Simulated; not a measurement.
# Ca2MgN2: the cost of one run

Program: an electronic-structure code, driven from Python. Level of theory: DFT PBE, plane waves, PAW. These are calculated values, not measurements.

### 1 The structure

Ca2MgN2 C2/m: The structure is monoclinic, space group C2/m (No. 12). Conventional cell: a = 6.211 Å, b = 3.597 Å, c = 8.231 Å, α = 90.00°, β = 90.08°, γ = 90.00°. Ca (site symmetry m) is surrounded by 3 N at 2.29 Å. Around Mg (site symmetry 2/m) lie 6 N at 2.44 to 2.45 Å. N (site symmetry m) is surrounded by 3 Ca at 2.29 Å and 3 Mg at 2.44 to 2.45 Å.

Ca Fm-3m: The structure is cubic, space group Fm-3m (No. 225). The conventional cell has a = 5.588 Å, b = 5.588 Å, c = 5.588 Å, α = 90.00°, β = 90.00°, γ = 90.00°. Around Ca (site symmetry m-3m) lie 12 Ca at 3.95 Å.

Mg P6_3/mmc: Symmetry: P6_3/mmc, No. 194, hexagonal system. The conventional cell has a = 3.209 Å, b = 3.209 Å, c = 5.210 Å, α = 90.00°, β = 90.00°, γ = 120.00°. Mg (site symmetry -6m2) has 12 Mg at 3.20 to 3.21 Å as nearest neighbours.

N in a box: Symmetry: Pmmm, No. 47, orthorhombic system. The conventional cell has a = 9.000 Å, b = 9.500 Å, c = 10.000 Å, α = 90.00°, β = 90.00°, γ = 90.00°. Around N (site symmetry mm2) lie 1 N at 1.11 Å.

No structure file is read: the coordinates are typed or built in the script.

### 2 The script

The input, ca2mgn2_formation.py:

```python
"""Is Ca2MgN2 bound against its elements, after relaxing cells and atoms."""

from collections import Counter
import warnings

import dft as az
import numpy as np

PHASES = {
    "Ca2MgN2": (
        [(3.105534, -1.798736, 0.0), (3.105534, 1.798736, 0.0), (-0.011906, 0.0, 8.230967)],
        [
            ("Ca", (0.666277, 0.666277, 0.275563)),
            ("Ca", (0.333722, 0.333722, 0.724437)),
            ("Mg", (0.0, 0.0, 0.0)),
            ("N", (0.667786, 0.667786, 0.841647)),
            ("N", (0.332214, 0.332214, 0.158353)),
        ],
    ),
    "Ca": (
        [(0.0, 2.7942, 2.7942), (2.7942, 0.0, 2.7942), (2.7942, 2.7942, 0.0)],
        [
            ("Ca", (0.0, 0.0, 0.0)),
        ],
    ),
    "Mg": (
        [(3.2093, 0.0, 0.0), (-1.60465, 2.779335, 0.0), (0.0, 0.0, 5.2103)],
        [
            ("Mg", (1 / 3, 2 / 3, 0.25)),
            ("Mg", (2 / 3, 1 / 3, 0.75)),
        ],
    ),
    "N2": (
        [(9.0, 0.0, 0.0), (0.0, 9.5, 0.0), (0.0, 0.0, 10.0)],
        [
            ("N", (0.5, 0.5, 0.4445)),
            ("N", (0.5, 0.5, 0.5555)),
        ],
    ),
}


def build(vectors, sites):
    crystal = az.Crystal(lattice=az.Lattice.of(vectors))
    for symbol, position in sites:
        crystal = crystal.atom(symbol, position)
    return crystal

GASES = {"N2"}


def compute(name, crystal):
    calc = (
        crystal.calculation()
        .basis(19 * az.Ha)
        .functional("pbe")
        .scf(tolerance=1e-07)
        .kpoints(spacing=0.33)
        .occupations("fermi_dirac", width=0.02)
        .stress()  # positive in compression
    )
    if name in GASES:
        return calc.kpoints(1, 1, 1).relax(force_tolerance=0.02, max_steps=60).run()
    calc = calc.relax(force_tolerance=0.02, max_steps=60, cell=True)
    return calc.run()


def counts(outcome):
    return Counter(site.symbol for site in outcome.lattice.sites)

def formation_energy(outcome, mu):
    n = counts(outcome)
    return (outcome.report["energy_sigma0_ev"] - sum(k * mu[element] for element, k in n.items())) / sum(n.values())


def volume_per_atom(outcome):
    return abs(np.linalg.det(outcome.lattice.cell_ang)) / len(outcome.lattice.sites)


def main() -> None:
    warnings.simplefilter("ignore")

    phases = {name: build(*cell) for name, cell in PHASES.items()}

    done = {}
    for name, crystal in phases.items():
        done[name] = compute(name, crystal)
        print(f"{name}: {done[name].report['energy_sigma0_ev']:.4f} eV, {len(done[name].lattice.sites)} atoms")

    # chemical potentials of the elements at zero temperature
    references = {"Ca": "Ca", "Mg": "Mg", "N": "N2"}
    mu = {element: done[name].report["energy_sigma0_ev"] / len(done[name].lattice.sites) for element, name in references.items()}

    target = done["Ca2MgN2"]
    heat = formation_energy(target, mu)
    n = counts(target)
    print("cell content:", dict(n), " volume", round(volume_per_atom(target), 3), "A^3/atom")
    print("formation energy", round(heat, 4), "eV/atom,", round(heat * sum(n.values()), 4), "eV per cell")
    print("bound against the elements" if heat < 0 else "unbound against the elements")
    # gas references are bare DFT energies, without zero-point or fitted corrections


if __name__ == "__main__":
    main()
```

### 3 What the engine is handed

The package turns the script's settings into the engine's input (first run):

```yaml
crystal:
  lattice:
    - [3.105534, -1.798736, 0.0]
    - [3.105534, 1.798736, 0.0]
    - [-0.011906, 0.0, 8.230967]
  atoms:
    - { symbol: Ca, position: [0.666277, 0.666277, 0.275563] }
    - { symbol: Ca, position: [0.333722, 0.333722, 0.724437] }
    - { symbol: Mg, position: [0.0, 0.0, 0.0] }
    - { symbol: "N", position: [0.667786, 0.667786, 0.841647] }
    - { symbol: "N", position: [0.332214, 0.332214, 0.158353] }
basis:
  ecutwfc: 517.016338673772
kpoints:
  mp_grid:
    kspacing: 0.33
hamiltonian:
  xc: pbe
scf:
  convergence:
    dr2_threshold: 1.0e-07
  occupations:
    method: fermi_dirac
    width: 0.02
relax:
  f_tol: 0.02
  max_steps: 60
  cell: {}
output:
  stress: true
```

### 4 Launch

The run is started by

```
> python ca2mgn2_formation.py
```

What time and memory should one allow on 1 thread of Intel Xeon Platinum 8488C (Sapphire Rapids), shared host?

About 38 s, with a peak of 0.78 GiB.
